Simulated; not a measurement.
# LiC2: a trial structure relaxed, part 4 of 4

The task: take a trial cell of LiC2 to zero force and stress, then test the end with a random kick.

DFT PBE+D3(BJ), scalar-relativistic, plane waves, PAW. Earlier steps stand in the parts before.

## 9. Random kick, then relaxation

Atoms are moved at random (σ = 0.15 Å a coordinate) and the cell is strained at random (σ = 1.5 % a component).

File input.yaml:

```yaml
crystal:
  lattice:
    - [2.5648042254, -0.0333059192, 0.040266126]
    - [-1.2317687663, 0.7515587602, 3.8148961763]
    - [0.0576875443, -4.4059373097, -0.0006747828]
  atoms:
    - { symbol: Li, position: [0.7871244555, 0.5101983292, 0.2301600872] }
    - { symbol: Li, position: [0.2099958821, 0.5004187455, 0.7461408447] }
    - { symbol: C, position: [0.0452914263, -0.0013940423, 0.2839919928] }
    - { symbol: C, position: [0.5244110416, 0.0707844257, 0.8785920129] }
    - { symbol: C, position: [0.472655721, 0.9710624753, 0.1856576974] }
    - { symbol: C, position: [0.9605214736, 0.9489300667, 0.675457365] }
basis:
  ecutwfc: 420
kpoints:
  mp_grid: { grid: [8, 8, 6] }
hamiltonian:
  xc: pbe
  dispersion: d3bj
scf:
  occupations: { method: gaussian, width: 0.2 }
  lower_state_search: "off"
output:
  forces: true
  stress: true
  eigenvalues: true
relax:
  adjacent_minimum: "off"
  f_tol: 0.025
  max_steps: 60
  cell: { stress_tol: 0.25 }
```

Run with:

```
$ dft run input.yaml --threads 1 --pin off --max-ram 2048MiB --backend cpu --events-out ev --progress --plain --runs-dir out
```

Output:

```text
Warning: RAYON_NUM_THREADS=1 ignored (pool sized by the plan → 1); use --threads N
Engine: dft, aarch64-unknown-linux-gnu
Pseudopotentials: kind: paw
Pseudopotential: Li, paw, valence charge 3, recommended cutoff 420 eV (normal), Li.paw
Pseudopotential: C, paw, valence charge 4, recommended cutoff 420 eV (normal), C.paw
Functional definition: PBE
  parameter kappa = 0.804
  parameter beta = 0.06672455060314922
  exchange = pbe_x(kappa = kappa, mu = beta*pi^2/3)
  correlation = pbe_c(beta = beta)
Crystal: 6 atoms, lattice volume = 43.318 Å³
Basis set: ecut = 420 eV, 845 PW (Γ), exchange–correlation on 36×60×60 points (8 copies of the dense FFT grid, shifted against one another)
Bands: 17, of which v1, the nominal top of the filled ones, is band 11 counted from 1 (10 counted from 0)
Symmetry: 1 space group operations
Space group: P1 (ITA 1), of the structure as read, at distance tolerance 3.5e-5 Å
k-points: 196 of 384 (time reversal used)
Non-local potential: Li, projectors of the file, l = 0: 3, l = 1: 2, l = 2: 1
Non-local potential: C, projectors of the file, l = 0: 2, l = 1: 2, l = 2: 1
PAW form: soft (Blöchl's): semilocal exchange-correlation on the pseudo side does not see the compensation charge
PAW one-centre angular grid: Li, 110 points (default); XC on 64 Gauss nodes
PAW one-centre angular grid: C, 110 points (default); XC on 64 Gauss nodes
Initial density: superposition of atomic densities (neutral atoms: chi_scale 0, normalization atom), corrected by the library's trained network
Initial wavefunctions: pseudopotential atomic-orbital guess
Functional: x = pbe(κ = 0.804, μ = 0.2195149727645171), c = pbe(β = 0.06672455060314922)
SCF iter   1: F=—  HF=-1409.884792 eV  |F-HF|=—  |Δ(HF+E_count)|=         —  Δρ=1.21e-2  dr2=1.26e-1  ethr=1.77e-3  ⟨swp⟩=5.3  Hψ=16559  notcnv=0
preconditioner: auto → none  [metal: Δε(μ)=0.010 eV  Ē_g=14.033 eV  σ=0.200 eV  W_gap=0.03  n_scr=8 (ndim 8)  ℏωp=23.9 eV  f_vac=0.000  D(μ)=1.00/eV (n_scr^D=6)  sad-step TF]
SCF iter   2: F=—  HF=-1409.873045 eV  |F-HF|=—  |Δ(HF+E_count)|=   1.17e-2  Δρ=8.52e-3  dr2=7.62e-2  ethr=5.72e-4  ⟨swp⟩=1.0  Hψ=4900  notcnv=0
SCF iter   3: F=—  HF=-1409.852323 eV  |F-HF|=—  |Δ(HF+E_count)|=   2.07e-2  Δρ=2.10e-3  dr2=4.48e-3  ethr=3.46e-4  ⟨swp⟩=2.5  Hψ=4327  notcnv=0
SCF iter   4: F=—  HF=-1409.850990 eV  |F-HF|=—  |Δ(HF+E_count)|=   1.33e-3  Δρ=5.60e-4  dr2=1.42e-4  ethr=2.04e-5  ⟨swp⟩=2.3  Hψ=4472  notcnv=0
SCF iter   5: F=—  HF=-1409.850963 eV  |F-HF|=—  |Δ(HF+E_count)|=   2.69e-5  Δρ=1.12e-4  dr2=6.04e-6  ethr=6.47e-7  ⟨swp⟩=2.0  Hψ=4581  notcnv=0
SCF iter   6: F=—  HF=-1409.850967 eV  |F-HF|=—  |Δ(HF+E_count)|=   4.09e-6  Δρ=3.01e-5  dr2=2.17e-7  ethr=2.75e-8  ⟨swp⟩=2.3  Hψ=4894  notcnv=0  defer=69
SCF iter   7: F=-1409.850967 eV  HF=-1409.850967 eV  |F-HF|=3.17e-9  |Δ(HF+E_count)|=   7.04e-8  Δρ=6.64e-6  dr2=1.53e-8  ethr=4.55e-10  ⟨swp⟩=8.9  Hψ=15325  notcnv=0
SCF 1 converged in 7 iterations: F = -1409.850967 eV  dr2 = 1.53e-8
relax step   1: F+E_penalty+E_count = -1409.85096726 eV  Δ(F+E_penalty+E_count) = +0.000e0 eV  max|allowed force component| = 1.550e1 eV/Å  Δτ_max = 0.0000 Å  P = +16.393 GPa  Ω = 43.318 Å³  (7 SCF iters, dr2 threshold 1.00e-7 eV, accepted)
Crystal: 6 atoms, lattice volume = 43.320 Å³
Basis set: ecut = 420 eV, 849 PW (Γ), exchange–correlation on 36×60×60 points (8 copies of the dense FFT grid, shifted against one another)
Initial density: handed on by an earlier stage of this run
Initial wavefunctions: those handed on with the density
iter 1 solved again at ethr=2.05e-3 eV; its pass at ethr=3.10e-3 eV (dr2=4.52e-1 eV) is discarded
SCF iter   1: F=—  HF=-1412.606094 eV  |F-HF|=—  |Δ(HF+E_count)|=         —  Δρ=3.64e-2  dr2=4.51e-1  ethr=2.05e-3  ⟨swp⟩=1.0  Hψ=24816  notcnv=0
preconditioner: auto → none  [metal: Δε(μ)=0.010 eV  Ē_g=14.241 eV  σ=0.200 eV  W_gap=0.03  n_scr=6 (ndim 8)  ℏωp=23.9 eV  f_vac=0.000  D(μ)=0.89/eV (n_scr^D=4)]
SCF iter   2: F=—  HF=-1412.465218 eV  |F-HF|=—  |Δ(HF+E_count)|=   1.41e-1  Δρ=1.27e-2  dr2=3.26e-2  ethr=2.05e-3  ⟨swp⟩=2.1  Hψ=5828  notcnv=0
SCF iter   3: F=—  HF=-1412.461089 eV  |F-HF|=—  |Δ(HF+E_count)|=   4.13e-3  Δρ=3.64e-3  dr2=2.36e-3  ethr=1.48e-4  ⟨swp⟩=2.5  Hψ=5128  notcnv=0
SCF iter   4: F=—  HF=-1412.461416 eV  |F-HF|=—  |Δ(HF+E_count)|=   3.27e-4  Δρ=6.55e-4  dr2=8.97e-5  ethr=1.07e-5  ⟨swp⟩=2.5  Hψ=4973  notcnv=0
SCF iter   5: F=—  HF=-1412.461439 eV  |F-HF|=—  |Δ(HF+E_count)|=   2.29e-5  Δρ=1.15e-4  dr2=2.45e-6  ethr=4.08e-7  ⟨swp⟩=2.1  Hψ=4794  notcnv=0
SCF iter   6: F=-1412.461441 eV  HF=-1412.461440 eV  |F-HF|=3.26e-8  |Δ(HF+E_count)|=   1.37e-6  Δρ=2.40e-5  dr2=1.06e-7  ethr=2.73e-9  ⟨swp⟩=7.4  Hψ=16865  notcnv=0
SCF 2 converged in 6 iterations: F = -1412.461441 eV  dr2 = 1.06e-7
relax step   2: F+E_penalty+E_count = -1412.46144052 eV  Δ(F+E_penalty+E_count) = -2.610e0 eV  max|allowed force component| = 7.368e0 eV/Å  Δτ_max = 0.1522 Å  P = -0.619 GPa  Ω = 43.320 Å³  energy of the carried Pulay correction = -6.102e-6 eV  (6 SCF iters, dr2 threshold 6.00e-7 eV, accepted)
Crystal: 6 atoms, lattice volume = 42.042 Å³
Basis set: ecut = 420 eV, 827 PW (Γ), exchange–correlation on 36×60×60 points (8 copies of the dense FFT grid, shifted against one another)
SCF iter   1: F=—  HF=-1413.612034 eV  |F-HF|=—  |Δ(HF+E_count)|=         —  Δρ=4.37e-2  dr2=6.88e-1  ethr=3.10e-3  ⟨swp⟩=7.5  Hψ=20820  notcnv=0  defer=3
preconditioner: auto → none  [metal: Δε(μ)=0.027 eV  Ē_g=15.014 eV  σ=0.200 eV  W_gap=0.08  n_scr=6 (ndim 8)  ℏωp=24.3 eV  f_vac=0.000  D(μ)=1.09/eV (n_scr^D=6)]
SCF iter   2: F=—  HF=-1413.391734 eV  |F-HF|=—  |Δ(HF+E_count)|=   2.20e-1  Δρ=1.57e-2  dr2=6.80e-2  ethr=3.10e-3  ⟨swp⟩=2.0  Hψ=5760  notcnv=0  defer=219
SCF iter   3: F=—  HF=-1413.379554 eV  |F-HF|=—  |Δ(HF+E_count)|=   1.22e-2  Δρ=2.70e-3  dr2=1.27e-3  ethr=3.09e-4  ⟨swp⟩=2.2  Hψ=4644  notcnv=0  defer=219
SCF iter   4: F=—  HF=-1413.379975 eV  |F-HF|=—  |Δ(HF+E_count)|=   4.21e-4  Δρ=5.85e-4  dr2=7.69e-5  ethr=5.76e-6  ⟨swp⟩=2.2  Hψ=4620  notcnv=0  defer=219
SCF iter   5: F=—  HF=-1413.380072 eV  |F-HF|=—  |Δ(HF+E_count)|=   9.73e-5  Δρ=1.05e-4  dr2=3.53e-6  ethr=3.49e-7  ⟨swp⟩=2.3  Hψ=5001  notcnv=0  defer=220
SCF iter   6: F=-1413.380073 eV  HF=-1413.380073 eV  |F-HF|=3.63e-8  |Δ(HF+E_count)|=   6.02e-7  Δρ=2.28e-5  dr2=1.96e-7  ethr=2.73e-9  ⟨swp⟩=10.4  Hψ=19093  notcnv=0
SCF 3 converged in 6 iterations: F = -1413.380073 eV  dr2 = 1.96e-7
relax step   3: F+E_penalty+E_count = -1413.38007292 eV  Δ(F+E_penalty+E_count) = -9.186e-1 eV  max|allowed force component| = 8.037e-1 eV/Å  Δτ_max = 0.1941 Å  P = +4.994 GPa  Ω = 42.042 Å³  energy of the carried Pulay correction = +4.153e-3 eV  (6 SCF iters, dr2 threshold 6.00e-7 eV, accepted)
[... 12 lines left out ...]
relax step   4: F+E_penalty+E_count = -1413.48993533 eV  Δ(F+E_penalty+E_count) = -1.099e-1 eV  max|allowed force component| = 5.632e-1 eV/Å  Δτ_max = 0.0540 Å  P = +0.820 GPa  Ω = 42.621 Å³  energy of the carried Pulay correction = +2.254e-3 eV  (6 SCF iters, dr2 threshold 6.00e-7 eV, accepted)
[... 11 lines left out ...]
relax step   5: F+E_penalty+E_count = -1413.53539331 eV  Δ(F+E_penalty+E_count) = -4.546e-2 eV  max|allowed force component| = 3.590e-2 eV/Å  Δτ_max = 0.0194 Å  P = -0.927 GPa  Ω = 42.476 Å³  energy of the carried Pulay correction = +2.726e-3 eV  (6 SCF iters, dr2 threshold 6.00e-7 eV, accepted)
[... 13 lines left out ...]
relax step   6: F+E_penalty+E_count = -1413.53775803 eV  Δ(F+E_penalty+E_count) = -2.365e-3 eV  max|allowed force component| = 5.910e-2 eV/Å  Δτ_max = 0.0045 Å  P = -0.210 GPa  Ω = 42.348 Å³  energy of the carried Pulay correction = +3.145e-3 eV  (6 SCF iters, dr2 threshold 6.00e-7 eV, accepted)
[... 12 lines left out ...]
relax step   7: F+E_penalty+E_count = -1413.53812077 eV  Δ(F+E_penalty+E_count) = -3.627e-4 eV  max|allowed force component| = 6.019e-2 eV/Å  Δτ_max = 0.0039 Å  P = -0.049 GPa  Ω = 42.366 Å³  energy of the carried Pulay correction = +3.087e-3 eV  (6 SCF iters, dr2 threshold 6.00e-7 eV, accepted)
[... 13 lines left out ...]
relax step   8: F+E_penalty+E_count = -1413.53819872 eV  Δ(F+E_penalty+E_count) = -7.795e-5 eV  max|allowed force component| = 1.863e-2 eV/Å  Δτ_max = 0.0026 Å  P = -0.007 GPa  Ω = 42.365 Å³  energy of the carried Pulay correction = +3.088e-3 eV  (6 SCF iters, dr2 threshold 2.26e-7 eV, accepted)
Initial wavefunctions: pseudopotential atomic-orbital guess (no wavefunctions were taken with the density)
iter 1 solved again at ethr=8.70e-8 eV; its pass at ethr=3.10e-3 eV (dr2=1.91e-5 eV) is discarded
SCF iter   1: F=—  HF=-1413.535979 eV  |F-HF|=—  |Δ(HF+E_count)|=         —  Δρ=1.64e-4  dr2=1.43e-6  ethr=8.70e-8  ⟨swp⟩=3.6  Hψ=24023  notcnv=0
preconditioner: auto → none  [metal: Δε(μ)=0.023 eV  Ē_g=14.799 eV  σ=0.200 eV  W_gap=0.07  n_scr=8 (ndim 8)  ℏωp=24.2 eV  f_vac=0.000  D(μ)=1.46/eV (n_scr^D=8)]
SCF iter   2: F=—  HF=-1413.536068 eV  |F-HF|=—  |Δ(HF+E_count)|=   8.89e-5  Δρ=8.27e-5  dr2=3.18e-7  ethr=6.51e-9  ⟨swp⟩=2.0  Hψ=5460  notcnv=0
SCF iter   3: F=—  HF=-1413.536070 eV  |F-HF|=—  |Δ(HF+E_count)|=   1.79e-6  Δρ=5.59e-6  dr2=2.03e-9  ethr=1.45e-9  ⟨swp⟩=2.0  Hψ=5110  notcnv=0
iter 4 did not close the SCF: its close was put off for the readings that it lacked (scf_convergence_deferred on its scf_iter line)
SCF iter   4: F=-1413.536070 eV  HF=-1413.536070 eV  |F-HF|=1.15e-10  |Δ(HF+E_count)|=   8.59e-9  Δρ=6.43e-7  dr2=5.06e-11  ethr=9.21e-12  ⟨swp⟩=2.0  Hψ=5120  notcnv=0
iter 5 did not close the SCF: its close was put off for the readings that it lacked (scf_convergence_deferred on its scf_iter line)
SCF iter   5: F=-1413.536070 eV  HF=-1413.536070 eV  |F-HF|=6.82e-13  |Δ(HF+E_count)|=  1.24e-10  Δρ=5.23e-8  dr2=4.79e-13  ethr=1.00e-12  ⟨swp⟩=1.8  Hψ=4698  notcnv=0
SCF iter   6: F=-1413.536070 eV  HF=-1413.536070 eV  |F-HF|=0.00e0  |Δ(HF+E_count)|=  1.14e-12  Δρ=1.11e-8  dr2=6.37e-14  ethr=1.00e-12  ⟨swp⟩=1.6  Hψ=7837  notcnv=0
SCF 9 converged in 6 iterations: F = -1413.536070 eV  dr2 = 6.37e-14
relax step   9: F+E_penalty+E_count = -1413.53606966 eV  Δ(F+E_penalty+E_count) = +2.129e-3 eV  max|allowed force component| = 2.084e-2 eV/Å  Δτ_max = 0.0000 Å  P = -0.124 GPa  Ω = 42.365 Å³  stress off target by 2.46e-1 GPa  SCF on the basis re-selected at this cell (its energy is not comparable with the rows above)  (6 SCF iters)
basis re-selected at this cell: Δ(F+E_penalty+E_count) = +2.129e-3 eV, ΔP = -0.117 GPa vs the last step (what re-selecting the basis moved, of the pressure what is left beyond the Pulay correction that the steps carried, after the strain that the cell walked since its last selection, with what the two solves' SCF thresholds leave and, on support functions, any second-order correction that the steps lacked; it is no measure of the basis error at this ecutwfc). This SCF's stress stands 2.46e-1 GPa from its target on what of the cell is left free (relax.cell.stress_tol is 2.50e-1 GPa) and its largest allowed force component is 2.08e-2 eV/Å (relax.f_tol is 2.50e-2 eV/Å): within both
SCF converged after 6 iterations
Free energy (F): -1413.536070 eV
Harris-Foulkes:  -1413.536070 eV  (|F-HF|=0.00e0)
Internal energy: -1413.506964 eV  (E = F + TS)
E sigma→0 (E₀):  -1413.521517 eV
Entropy (-TS):   -0.029106 eV (-4.851 meV/atom)
Fermi energy:    9.789458 eV
--- Per-component energies (eV) ---
  E_band       = -133.251207
  E_kinetic    = 414.378142
  E_local      = -623.860685  (includes V_loc(G=0)·N_el)
  E_nonlocal   = 40.762211
  E_hartree    = 179.073994
  E_xc         = -217.052735
  E_vxc        = -270.503963  (∫ρ·V_xc dr)
  E_paw        = -439.056435  (= ΣΔE_a)
  E_vpaw       = -52.174934  (= ΣTr[D̂ρ^β])
  E_aug_tail   = 0.000035  (compensation charges beyond the density's cutoff)
  E_ewald      = -766.386130
  E_disp       = -1.365360  (pairwise vdW)
  E_smearing   = -0.029106  (= −TS)
  E_closure    = -0.000000  (closes the sum)
  Σ components = -1413.536070   (vs F -1413.536070, Δ=0.00e0)
--- Forces (eV/Å), atoms counted from 1 ---
  atom   1  Li    -0.00058432    -0.00048654     0.00074454
  atom   2  Li    -0.00003868     0.00077019    -0.00078928
  atom   3  C     -0.02050715    -0.00377172     0.00263451
  atom   4  C      0.00095896     0.00704855    -0.00071862
  atom   5  C      0.02083832     0.00167788    -0.00435688
  atom   6  C     -0.00066713    -0.00523837     0.00248579
  max |Σ_I F_I| component: 7.23e-8 eV/Å
--- Stress (GPa, compression-positive) ---
       -0.107243       0.077006      -0.094371
        0.077006      -0.141444       0.007325
       -0.094371       0.007327      -0.123541
  P = ⅓ Tr σ = -0.1241 GPa (-1.241 kbar)
--- Band table (eV; the first three rows and the last of 196) ---
  k-point 0: bands = ["-36.8391", "-36.7419", "-10.1789", "-5.1897", "-3.9722", "0.9385", "3.0897", "4.9924", "6.2528", "6.2853", "9.5883", "9.6929", "13.9845", "15.0075", "16.4252", "16.4695", "17.3125"]
  k-point 1: bands = ["-36.8331", "-36.7480", "-10.0223", "-6.3544", "-2.5586", "1.1093", "3.2412", "4.4989", "5.5943", "5.9350", "9.7080", "9.9005", "14.0747", "15.1373", "16.4127", "17.0776", "17.9489"]
  k-point 2: bands = ["-36.8171", "-36.7641", "-9.5535", "-7.6981", "-0.4939", "1.6020", "3.4886", "3.6827", "3.9064", "5.1929", "9.8437", "10.1445", "14.7111", "15.5982", "16.1037", "18.2308", "18.6414"]
  k-point 195: bands = ["-36.7555", "-36.7311", "-5.2985", "-5.1877", "-3.9821", "-3.8043", "3.0423", "3.1010", "5.0093", "5.8019", "6.9329", "9.5920", "13.9518", "14.7266", "15.0140", "16.8042", "17.3218"]
--- Relaxed structure (8 steps of the walk, 8 accepted, 1 SCFs on fresh bases) ---
  F+E_penalty+E_count = -1413.53606966 eV   max|allowed force component| = 2.084e-2 eV/Å   (the final SCF, on the basis selected at the relaxed cell)
  cell:  # Å, volume = 42.3653 Å³
    - [2.5384277400434994, -0.0001512322847286432, 0.0020234059068819504]
    - [-1.2661450167733992, 0.7382977858943814, 3.7960739805433605]
    - [0.0003584520173494409, -4.3965793426238795, -0.0062300077787238485]
  atoms:
    - { symbol: Li, position: [0.7501141969353158, 0.4999946921289867, 0.2500035717920957] }
    - { symbol: Li, position: [0.25002140138471735, 0.5000067328738353, 0.7500303344537625] }
    - { symbol: C, position: [0.016595930480797064, 0.03318187039122652, 0.338815689744201] }
    - { symbol: C, position: [0.5175292415864113, 0.03533041626333611, 0.8390968876950584] }
    - { symbol: C, position: [0.48335930302449037, 0.9668624237279819, 0.16116680695863972] }
    - { symbol: C, position: [0.9823799266882682, 0.9646238647146335, 0.6608867093562429] }
```

Run time: 2.2 min. Hardware: 1 thread of Arm Neoverse V2, shared host; peak memory 0.43 GiB.

Step by step:

| step | E - E(step 1) (eV/cell) | largest force component (eV/Å) | pressure (GPa) | volume (Å³) |
| --- | --- | --- | --- | --- |
| 1 | 0.0000 | 15.4998 | 16.39 | 43.32 |
| 2 | -2.6105 | 7.3678 | -0.62 | 43.32 |
| 3 | -3.5291 | 0.8037 | 4.99 | 42.04 |
| 4 | -3.6390 | 0.5632 | 0.82 | 42.62 |
| 5 | -3.6844 | 0.0359 | -0.93 | 42.48 |
| 6 | -3.6868 | 0.0591 | -0.21 | 42.35 |
| 7 | -3.6872 | 0.0602 | -0.05 | 42.37 |
| 8 | -3.6872 | 0.0186 | -0.01 | 42.37 |
| 9 | -3.6851 | 0.0208 | -0.12 | 42.37 |

Step 1 is the start. Step 9 repeats the geometry before it on a plane-wave basis chosen anew for that cell, so its energy need not be comparable with the rows above.

|  | before | after | change |
| --- | --- | --- | --- |
| a (Å) | 2.565 | 2.538 | -1.0 % |
| b (Å) | 4.079 | 4.069 | -0.2 % |
| c (Å) | 4.406 | 4.397 | -0.2 % |
| α (°) | 100.86 | 100.53 | -0.3 % |
| β (°) | 88.51 | 89.99 | +1.7 % |
| γ (°) | 106.84 | 108.08 | +1.2 % |
| volume (Å³/atom) | 7.22 | 7.06 | -2.2 % |
| shortest distance (Å) | 1.196 | 1.486 | +24.2 % |
| space group (0.01 Å) | P1 | C2/m | changed |

Change from the reference: 0.0 meV/atom, +0.0 % in volume. At a tolerance of 0.1 Å, which suits this loose relaxation, its space group is R-3m.

## 10. What came out

The summary covers parts 1 to 4. Changes of volume or cell count from the first structure of part 1.

| quantity | value |
| --- | --- |
| symmetry at the end (tolerance 0.05 Å) | space group R-3m (No. 166) |
| conventional cell | a = 2.538 Å, b = 2.538 Å, c = 11.390 Å, α = 90.00°, β = 90.00°, γ = 120.00° |
| volume | 7.06 Å³/atom |
| energy over the elements | +0.09 eV/atom |
| gap on the mesh | none (metal) |

In words: The space group R-3m (No. 166) is kept, and the volume per atom shrinks by 47.0 % from the first guess. With a positive formation energy it can't be a ground state. The kicked cell came back to the same energy, so the end is stable against the distortions that fit this cell and this draw; modes that don't fit the cell aren't tested. The log warns that the dispersion term switches its coefficients with the atoms' coordination near these geometries, so kinks or extra dips may come from it and not from the bonding. Other magnetic orders were not searched.
